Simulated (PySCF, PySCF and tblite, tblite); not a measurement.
# C₅H₁₄Si₂: conformers and averaged spectra, part 2 of 4

PySCF and tblite. Atoms count from 0. The steps go on from the part before.

## Step 4: GFN2-xTB relaxation, conformer 5

The job: settings as JSON, then the geometry in Å.

```
{"job": {"xc": "GFN2-xTB", "basis": "xTB", "kind": "relax"}, "charge": 0, "multiplicity": 1}
C      2.549600     1.345000     0.970200
C      1.853600     0.304600     1.440000
Si     0.799100    -0.848000     0.491100
C      1.353900    -1.053700    -1.270200
Si    -1.394300    -0.015800     0.469400
C     -2.469700    -1.224200    -0.447300
C     -1.380200     1.647800    -0.366700
H      3.153400     1.963100     1.639700
H      2.531400     1.629400    -0.076200
H      1.911500     0.062900     2.512900
H      0.777100    -2.165400     1.168800
H      1.334000    -0.118400    -1.810500
H      2.373200    -1.445800    -1.287300
H      0.721400    -1.771200    -1.801800
H     -1.884700     0.136600     1.862400
H     -2.458700    -2.203500     0.052300
H     -3.501700    -0.874500    -0.470100
H     -2.132600    -1.362000    -1.478700
H     -1.010700     1.580700    -1.384600
H     -2.384800     2.068500    -0.395600
H     -0.749800     2.360700     0.181600
```

Output:

```text
step      E/eV     max force
  0    -577.38327    1.788
  1    -577.49258    0.626
  2    -577.51237    0.632
  3    -577.52519    0.271
  4    -577.54080    0.379
  5    -577.55307    0.387
  6    -577.56277    0.275
  7    -577.56935    0.191
  8    -577.57359    0.154
  9    -577.57674    0.119
 10    -577.57898    0.116
 11    -577.58048    0.093
 12    -577.58180    0.084
 13    -577.58325    0.089
 14    -577.58464    0.076
 15    -577.58558    0.061
 16    -577.58622    0.058
 17    -577.58691    0.054
 18    -577.58769    0.070
 19    -577.58834    0.058
 20    -577.58876    0.040
 21    -577.58908    0.047
 22    -577.58941    0.044
 23    -577.58973    0.040
 24    -577.58998    0.029
 25    -577.58998    0.029
 26    -577.59011    0.027
 27    -577.59055    0.027
 28    -577.59064    0.025
 29    -577.59098    0.032
 30    -577.59121    0.065
 31    -577.59150    0.043
 32    -577.59175    0.047
 33    -577.59200    0.039
 34    -577.59227    0.042
 35    -577.59259    0.050
 36    -577.59290    0.048
 37    -577.59319    0.048
 38    -577.59344    0.040
 39    -577.59366    0.034
 40    -577.59389    0.039
 41    -577.59413    0.051
 42    -577.59441    0.053
 43    -577.59469    0.043
 44    -577.59493    0.034
 45    -577.59510    0.026
 46    -577.59523    0.027
 47    -577.59536    0.026
 48    -577.59550    0.028
 49    -577.59566    0.033
 50    -577.59583    0.027
 51    -577.59596    0.022
 52    -577.59604    0.018
 53    -577.59608    0.014
 54    -577.59610    0.015
 55    -577.59613    0.013
 56    -577.59616    0.018
 57    -577.59620    0.021
 58    -577.59623    0.016
 59    -577.59627    0.014
 60    -577.59631    0.017
 61    -577.59636    0.019
 62    -577.59642    0.023
 63    -577.59647    0.019
 64    -577.59653    0.017
 65    -577.59662    0.024
 66    -577.59676    0.042
 67    -577.59699    0.059
 68    -577.59724    0.055
 69    -577.59742    0.034
 70    -577.59752    0.027
 71    -577.59761    0.025
 72    -577.59773    0.035
 73    -577.59786    0.032
 74    -577.59795    0.031
 75    -577.59802    0.027
 76    -577.59810    0.024
 77    -577.59818    0.027
 78    -577.59824    0.017
 79    -577.59827    0.017
 80    -577.59830    0.014
 81    -577.59834    0.020
 82    -577.59838    0.023
 83    -577.59843    0.016
 84    -577.59846    0.014
 85    -577.59851    0.019
 86    -577.59859    0.030
 87    -577.59871    0.037
 88    -577.59884    0.031
 89    -577.59893    0.020
 90    -577.59900    0.027
 91    -577.59908    0.035
 92    -577.59919    0.040
 93    -577.59933    0.026
 94    -577.59942    0.020
 95    -577.59952    0.033
 96    -577.59962    0.037
 97    -577.59973    0.031
 98    -577.59983    0.033
 99    -577.59994    0.033
100    -577.60008    0.036
101    -577.60023    0.029
102    -577.60029    0.020
103    -577.60032    0.016
104    -577.60035    0.012
105    -577.60038    0.011
106    -577.60040    0.011
107    -577.60043    0.012
108    -577.60045    0.014
109    -577.60047    0.015
110    -577.60051    0.014
111    -577.60055    0.012
112    -577.60058    0.012
113    -577.60062    0.013
114    -577.60066    0.014
115    -577.60073    0.016
116    -577.60081    0.018
117    -577.60087    0.016
118    -577.60091    0.011
119    -577.60094    0.013
120    -577.60096    0.013
121    -577.60098    0.016
122    -577.60101    0.016
123    -577.60105    0.012
124    -577.60108    0.011
125    -577.60112    0.011
126    -577.60114    0.013
127    -577.60116    0.010
128    -577.60117    0.006
129    -577.60118    0.005
130    -577.60119    0.007
131    -577.60120    0.006
132    -577.60121    0.007
133    -577.60122    0.007
134    -577.60124    0.009
135    -577.60126    0.012
136    -577.60128    0.011
137    -577.60129    0.009
138    -577.60131    0.010
139    -577.60133    0.010
140    -577.60135    0.009
141    -577.60136    0.009
142    -577.60138    0.009
143    -577.60139    0.010
144    -577.60141    0.009
145    -577.60143    0.009
146    -577.60144    0.010
147    -577.60145    0.012
148    -577.60147    0.010
149    -577.60149    0.010
150    -577.60151    0.010
151    -577.60153    0.012
152    -577.60155    0.014
153    -577.60158    0.015
154    -577.60160    0.013
155    -577.60163    0.011
156    -577.60165    0.010
157    -577.60166    0.010
158    -577.60167    0.008
159    -577.60168    0.007
160    -577.60168    0.006
161    -577.60169    0.005
162    -577.60169    0.004
163    -577.60169    0.005
164    -577.60170    0.005
165    -577.60170    0.007
166    -577.60171    0.005
167    -577.60171    0.004
```

Relaxing gained 0.218 eV and moved the atoms by 0.22 Å on average (rms).

**GFN2-xTB relaxation, conformer 6**

The job: settings as JSON, then the geometry in Å.

```
{"job": {"xc": "GFN2-xTB", "basis": "xTB", "kind": "relax"}, "charge": 0, "multiplicity": 1}
C      2.378900    -0.908300     0.901600
C      1.559500    -1.291700    -0.102600
Si     0.558800    -0.210700    -1.168600
C      1.398000     1.390400    -1.597900
Si    -1.461200     0.279200    -0.081900
C     -1.087100     1.223600     1.456600
C     -2.340000    -1.305600     0.262400
H      2.936700    -1.634400     1.480800
H      2.510400     0.133900     1.178300
H      1.470400    -2.354800    -0.319900
H      0.237000    -0.953000    -2.421500
H      0.778400     1.997100    -2.248400
H      1.613100     1.972900    -0.682900
H      2.351200     1.196200    -2.106100
H     -2.299200     1.132000    -0.984800
H     -2.006000     1.490100     1.999900
H     -0.463200     0.640200     2.148800
H     -0.549700     2.148700     1.239300
H     -1.749600    -1.953300     0.926600
H     -3.292100    -1.119200     0.769800
H     -2.553200    -1.856400    -0.649900
```

Output:

```text
step      E/eV     max force
  0    -577.32596    2.480
  1    -577.48648    1.528
  2    -577.51404    0.674
  3    -577.52598    0.272
  4    -577.54191    0.402
  5    -577.55344    0.475
  6    -577.56572    0.332
  7    -577.57278    0.152
  8    -577.57697    0.171
  9    -577.57990    0.124
 10    -577.58232    0.118
 11    -577.58401    0.103
 12    -577.58545    0.098
 13    -577.58692    0.103
 14    -577.58841    0.103
 15    -577.58957    0.082
 16    -577.59035    0.060
 17    -577.59105    0.062
 18    -577.59186    0.080
 19    -577.59260    0.091
 20    -577.59309    0.063
 21    -577.59343    0.046
 22    -577.59377    0.045
 23    -577.59415    0.057
 24    -577.59450    0.057
 25    -577.59481    0.036
 26    -577.59481    0.036
 27    -577.59496    0.032
 28    -577.59542    0.057
 29    -577.59552    0.032
 30    -577.59566    0.052
 31    -577.59599    0.065
 32    -577.59616    0.040
 33    -577.59642    0.033
 34    -577.59664    0.039
 35    -577.59688    0.045
 36    -577.59710    0.037
 37    -577.59732    0.029
 38    -577.59752    0.038
 39    -577.59769    0.029
 40    -577.59785    0.038
 41    -577.59799    0.039
 42    -577.59815    0.032
 43    -577.59833    0.035
 44    -577.59851    0.031
 45    -577.59868    0.040
 46    -577.59883    0.034
 47    -577.59894    0.021
 48    -577.59904    0.024
 49    -577.59913    0.025
 50    -577.59923    0.032
 51    -577.59934    0.027
 52    -577.59944    0.022
 53    -577.59952    0.022
 54    -577.59958    0.015
 55    -577.59961    0.011
 56    -577.59963    0.008
 57    -577.59964    0.009
 58    -577.59966    0.010
 59    -577.59968    0.010
 60    -577.59970    0.013
 61    -577.59973    0.018
 62    -577.59978    0.023
 63    -577.59984    0.018
 64    -577.59988    0.015
 65    -577.59992    0.013
 66    -577.59996    0.022
 67    -577.60005    0.034
 68    -577.60019    0.042
 69    -577.60037    0.039
 70    -577.60051    0.026
 71    -577.60060    0.018
 72    -577.60066    0.027
 73    -577.60074    0.029
 74    -577.60083    0.024
 75    -577.60093    0.026
 76    -577.60103    0.028
 77    -577.60114    0.042
 78    -577.60127    0.042
 79    -577.60139    0.023
 80    -577.60145    0.017
 81    -577.60149    0.020
 82    -577.60153    0.029
 83    -577.60159    0.033
 84    -577.60167    0.024
 85    -577.60173    0.018
 86    -577.60178    0.018
 87    -577.60185    0.030
 88    -577.60196    0.044
 89    -577.60211    0.051
 90    -577.60229    0.043
 91    -577.60247    0.037
 92    -577.60258    0.031
 93    -577.60272    0.035
 94    -577.60289    0.039
 95    -577.60303    0.033
 96    -577.60311    0.036
 97    -577.60317    0.026
 98    -577.60325    0.022
 99    -577.60338    0.023
100    -577.60343    0.020
101    -577.60350    0.019
102    -577.60356    0.021
103    -577.60364    0.026
104    -577.60370    0.020
105    -577.60374    0.019
106    -577.60378    0.016
107    -577.60382    0.022
108    -577.60388    0.021
109    -577.60399    0.024
110    -577.60406    0.023
111    -577.60418    0.030
112    -577.60431    0.031
113    -577.60443    0.028
114    -577.60452    0.025
115    -577.60459    0.022
116    -577.60465    0.019
117    -577.60471    0.018
118    -577.60476    0.019
119    -577.60481    0.022
120    -577.60484    0.013
121    -577.60486    0.015
122    -577.60490    0.015
123    -577.60493    0.017
124    -577.60496    0.014
125    -577.60500    0.016
126    -577.60504    0.019
127    -577.60509    0.017
128    -577.60513    0.014
129    -577.60516    0.013
130    -577.60520    0.015
131    -577.60523    0.019
132    -577.60528    0.023
133    -577.60532    0.021
134    -577.60537    0.018
135    -577.60540    0.024
136    -577.60544    0.020
137    -577.60547    0.012
138    -577.60549    0.008
139    -577.60550    0.005
140    -577.60551    0.008
141    -577.60552    0.008
142    -577.60553    0.009
143    -577.60554    0.008
144    -577.60555    0.007
145    -577.60556    0.010
146    -577.60557    0.014
147    -577.60559    0.015
148    -577.60560    0.010
149    -577.60561    0.008
150    -577.60563    0.011
151    -577.60565    0.013
152    -577.60567    0.014
153    -577.60568    0.009
154    -577.60569    0.008
155    -577.60570    0.008
156    -577.60571    0.009
157    -577.60572    0.007
158    -577.60573    0.005
159    -577.60573    0.007
160    -577.60575    0.010
161    -577.60576    0.013
162    -577.60578    0.013
163    -577.60580    0.010
164    -577.60581    0.009
165    -577.60583    0.011
166    -577.60585    0.013
167    -577.60587    0.014
168    -577.60589    0.012
169    -577.60590    0.008
170    -577.60591    0.008
171    -577.60592    0.009
172    -577.60593    0.007
173    -577.60594    0.006
174    -577.60594    0.005
175    -577.60594    0.004
176    -577.60595    0.006
177    -577.60596    0.005
178    -577.60596    0.005
179    -577.60596    0.004
```

The energy fell by 0.280 eV, and the atoms moved 0.25 Å (root mean square).

## Step 5: Shieldings, conformer 1: wB97X-D/6-31G*

The job: settings as JSON, then the geometry in Å.

```
{"job": {"xc": "wB97X-D", "basis": "6-31G*", "kind": "nmr", "pop": true}, "charge": 0, "multiplicity": 1}
C      2.265213    -2.230796    -0.057951
C      1.934867    -1.125742     0.591302
Si     0.996793     0.331499    -0.160903
C      1.713011     1.917533     0.618058
Si    -1.286165     0.137677     0.278624
C     -1.963354    -1.493079    -0.438047
C     -2.266313     1.576893    -0.499595
H      2.778462    -3.057370     0.411233
H      2.038496    -2.357026    -1.104518
H      2.190386    -1.060931     1.643332
H      1.335303     0.363063    -1.600075
H      1.251469     2.803737     0.193068
H      1.537432     1.941912     1.689872
H      2.784520     1.997995     0.459772
H     -1.616430     0.139053     1.721640
H     -1.443078    -2.347051    -0.014446
H     -3.022654    -1.617633    -0.232259
H     -1.832586    -1.534588    -1.515818
H     -2.109006     1.628327    -1.573416
H     -3.334374     1.472914    -0.330822
H     -1.960912     2.530555    -0.079522
```

Output:

```text
coarse grid: 17360 points
cycle   1  E = -777.8592749405  dE =  3.676e-01  |g| = 4.161e-01  |ddm| = 3.740e+00
cycle   2  E = -777.8859281213  dE = -2.665e-02  |g| = 2.862e-01  |ddm| = 5.840e-01
cycle   3  E = -777.9075024869  dE = -2.157e-02  |g| = 2.687e-02  |ddm| = 2.452e-01
cycle   4  E = -777.9077562911  dE = -2.538e-04  |g| = 1.160e-02  |ddm| = 4.982e-02
cycle   5  E = -777.9077909969  dE = -3.471e-05  |g| = 2.702e-03  |ddm| = 1.202e-02
cycle   6  E = -777.9077933811  dE = -2.384e-06  |g| = 8.073e-04  |ddm| = 3.908e-03
final grid: 155104 points
cycle   7  E = -777.8344539019  dE = -1.101e-04  |g| = 6.140e-03  |ddm| = 3.187e-02
cycle   8  E = -777.8344592283  dE = -5.326e-06  |g| = 4.680e-03  |ddm| = 8.470e-03
cycle   9  E = -777.8344647752  dE = -5.547e-06  |g| = 3.203e-04  |ddm| = 3.669e-03
cycle  10  E = -777.8344648133  dE = -3.810e-08  |g| = 1.775e-04  |ddm| = 6.751e-04
cycle  11  E = -777.8344648216  dE = -8.254e-09  |g| = 3.562e-05  |ddm| = 1.876e-04
cycle  12  E = -777.8344648219  dE = -3.981e-10  |g| = 1.139e-05  |ddm| = 5.357e-05
converged SCF energy = -777.8344648219

GIAO shielding tensors (ppm)
atom      isotropic    diamagn.    paramagn.     s11        s22        s33       span
  0 C       67.750     257.166    -189.416    -46.524     75.679    174.096    220.620
  1 C       68.856     257.013    -188.157    -37.547     61.118    182.997    220.544
  2 Si     441.459     883.891    -442.432    412.168    450.716    461.493     49.325
  3 C      201.499     251.062     -49.564    198.600    201.129    204.767      6.167
  4 Si     448.150     882.360    -434.209    419.551    459.929    464.970     45.419
  5 C      201.264     251.865     -50.601    199.141    201.029    203.621      4.480
  6 C      201.115     250.918     -49.802    198.504    200.959    203.883      5.379
  7 H       26.363      28.983      -2.620     23.027     25.877     30.185      7.158
  8 H       26.436      33.436      -7.000     22.518     25.741     31.049      8.531
  9 H       26.242      30.637      -4.395     23.834     26.027     28.863      5.030
 10 H       27.773      33.059      -5.285     25.585     25.989     31.746      6.160
 11 H       32.483      31.131       1.352     27.547     30.731     39.172     11.624
 12 H       32.361      31.343       1.018     28.158     30.237     38.687     10.528
 13 H       32.205      29.699       2.506     27.542     29.321     39.752     12.210
 14 H       28.074      32.045      -3.970     25.648     25.903     32.672      7.024
 15 H       32.407      32.171       0.236     27.173     30.720     39.327     12.154
 16 H       32.376      30.404       1.971     27.540     29.645     39.941     12.401
 17 H       32.544      32.218       0.326     28.636     30.249     38.747     10.111
 18 H       32.506      31.476       1.030     28.370     30.396     38.752     10.382
 19 H       32.313      29.900       2.413     27.503     29.623     39.814     12.312
 20 H       32.499      31.107       1.392     27.358     30.717     39.422     12.064
```

Wall time 56 s (1 thread of AMD EPYC, shared host); peak memory 0.7 GiB.

Key values: HOMO -8.80 eV, LUMO 1.87 eV; dipole 0.10 D.

## Step 6: Single-point energy, conformer 1: B3LYP/def2-SVP

Changed since step 5:

```diff
@@ -1,2 +1,2 @@
-{"job": {"xc": "wB97X-D", "basis": "6-31G*", "kind": "nmr", "pop": true}, "charge": 0, "multiplicity": 1}
+{"job": {"xc": "B3LYP", "basis": "def2-SVP", "kind": "sp"}, "charge": 0, "multiplicity": 1}
 C      2.265213    -2.230796    -0.057951
```

Output:

```text
coarse grid: 17360 points
cycle   1  E = -777.4448095822  dE =  1.673e-01  |g| = 6.203e-01  |ddm| = 4.338e+00
cycle   2  E = -777.3962610194  dE =  4.855e-02  |g| = 7.418e-01  |ddm| = 1.349e+00
cycle   3  E = -777.5505852708  dE = -1.543e-01  |g| = 3.691e-02  |ddm| = 7.521e-01
cycle   4  E = -777.5507061410  dE = -1.209e-04  |g| = 3.354e-02  |ddm| = 6.766e-02
cycle   5  E = -777.5509930258  dE = -2.869e-04  |g| = 8.261e-03  |ddm| = 3.382e-02
cycle   6  E = -777.5510132976  dE = -2.027e-05  |g| = 1.574e-03  |ddm| = 1.089e-02
cycle   7  E = -777.5510140265  dE = -7.289e-07  |g| = 3.513e-04  |ddm| = 2.253e-03
final grid: 155104 points
cycle   8  E = -777.6641879464  dE = -3.662e-05  |g| = 6.256e-03  |ddm| = 2.662e-02
cycle   9  E = -777.6641838791  dE =  4.067e-06  |g| = 7.373e-03  |ddm| = 1.321e-02
cycle  10  E = -777.6641986313  dE = -1.475e-05  |g| = 3.660e-04  |ddm| = 7.212e-03
cycle  11  E = -777.6641986699  dE = -3.853e-08  |g| = 1.279e-04  |ddm| = 5.671e-04
cycle  12  E = -777.6641986730  dE = -3.111e-09  |g| = 7.074e-05  |ddm| = 1.575e-04
cycle  13  E = -777.6641986744  dE = -1.454e-09  |g| = 9.955e-06  |ddm| = 8.241e-05
cycle  14  E = -777.6641986745  dE = -2.365e-11  |g| = 3.795e-06  |ddm| = 1.366e-05
converged SCF energy = -777.6641986745
```

It took 26 s on 1 thread of AMD EPYC, shared host; peak memory 0.63 GiB.

Key values: HOMO -6.96 eV, LUMO -0.34 eV; dipole 0.13 D.

## Step 7: Shieldings, conformer 2: wB97X-D/6-31G*

The job: settings as JSON, then the geometry in Å.

```
{"job": {"xc": "wB97X-D", "basis": "6-31G*", "kind": "nmr", "pop": false}, "charge": 0, "multiplicity": 1}
C      2.054602     2.030572    -0.342628
C      1.704541     0.817381    -0.740064
Si     1.062028    -0.548252     0.401457
C      1.561246    -2.207674    -0.392891
Si    -1.251692    -0.381303     0.652928
C     -2.145395    -0.508292    -1.028884
C     -1.714726     1.297119     1.427440
H      2.391959     2.797541    -1.024374
H      2.025574     2.312182     0.697890
H      1.755169     0.597964    -1.801176
H      1.801181    -0.430666     1.675274
H      2.636522    -2.286109    -0.524963
H      1.244791    -3.043775     0.223220
H      1.101803    -2.330942    -1.369686
H     -1.829317    -1.433641     1.517229
H     -3.221378    -0.402437    -0.921733
H     -1.807885     0.265323    -1.713511
H     -1.958091    -1.467888    -1.501768
H     -2.790749     1.426717     1.501040
H     -1.304431     1.391704     2.428222
H     -1.324675     2.121420     0.836506
```

Output:

```text
coarse grid: 17360 points
cycle   1  E = -777.8580734271  dE =  3.658e-01  |g| = 4.154e-01  |ddm| = 3.741e+00
cycle   2  E = -777.8839134438  dE = -2.584e-02  |g| = 2.898e-01  |ddm| = 5.817e-01
cycle   3  E = -777.9061239666  dE = -2.221e-02  |g| = 2.854e-02  |ddm| = 2.523e-01
cycle   4  E = -777.9063905556  dE = -2.666e-04  |g| = 1.421e-02  |ddm| = 5.073e-02
cycle   5  E = -777.9064433588  dE = -5.280e-05  |g| = 2.876e-03  |ddm| = 1.460e-02
cycle   6  E = -777.9064461256  dE = -2.767e-06  |g| = 7.328e-04  |ddm| = 4.133e-03
final grid: 155104 points
cycle   7  E = -777.8344980685  dE = -1.067e-04  |g| = 6.606e-03  |ddm| = 3.098e-02
cycle   8  E = -777.8345040347  dE = -5.966e-06  |g| = 5.134e-03  |ddm| = 9.116e-03
cycle   9  E = -777.8345107076  dE = -6.673e-06  |g| = 2.876e-04  |ddm| = 3.957e-03
cycle  10  E = -777.8345107483  dE = -4.072e-08  |g| = 1.013e-04  |ddm| = 6.417e-04
cycle  11  E = -777.8345107515  dE = -3.174e-09  |g| = 2.578e-05  |ddm| = 1.439e-04
cycle  12  E = -777.8345107517  dE = -2.499e-10  |g| = 9.906e-06  |ddm| = 4.795e-05
converged SCF energy = -777.8345107517

GIAO shielding tensors (ppm)
atom      isotropic    diamagn.    paramagn.     s11        s22        s33       span
  0 C       67.109     257.645    -190.536    -47.347     74.051    174.623    221.970
  1 C       69.337     257.423    -188.086    -37.480     63.186    182.304    219.784
  2 Si     444.051     883.719    -439.668    417.771    445.120    469.262     51.491
  3 C      201.701     250.802     -49.101    197.613    201.406    206.084      8.471
  4 Si     448.754     882.317    -433.564    423.096    456.769    466.396     43.300
  5 C      201.565     251.857     -50.292    198.731    200.743    205.220      6.489
  6 C      201.558     251.652     -50.094    196.534    201.283    206.858     10.324
  7 H       26.272      29.793      -3.521     22.890     25.840     30.088      7.198
  8 H       26.429      33.221      -6.792     22.419     25.793     31.075      8.656
  9 H       26.207      31.805      -5.598     23.672     26.126     28.824      5.152
 10 H       27.819      31.980      -4.161     25.035     26.109     32.312      7.278
 11 H       32.174      29.509       2.664     27.526     29.230     39.765     12.239
 12 H       32.484      30.333       2.152     27.888     29.957     39.607     11.719
 13 H       32.353      31.764       0.589     27.729     31.008     38.321     10.592
 14 H       28.092      31.150      -3.058     25.322     25.974     32.981      7.658
 15 H       32.334      30.449       1.885     27.438     29.621     39.942     12.504
 16 H       32.507      32.711      -0.204     28.207     30.894     38.420     10.213
 17 H       32.480      31.669       0.812     27.377     30.599     39.466     12.089
 18 H       32.379      30.333       2.046     27.466     29.764     39.908     12.442
 19 H       32.512      31.276       1.235     27.892     29.779     39.865     11.973
 20 H       32.391      32.759      -0.369     27.808     31.031     38.332     10.524
```

Run time: 52 s. Hardware: 1 thread of AMD EPYC, shared host; peak memory 0.77 GiB.

Key values: HOMO -8.83 eV, LUMO 1.80 eV; dipole 0.79 D.

[end of part 2 of 4]
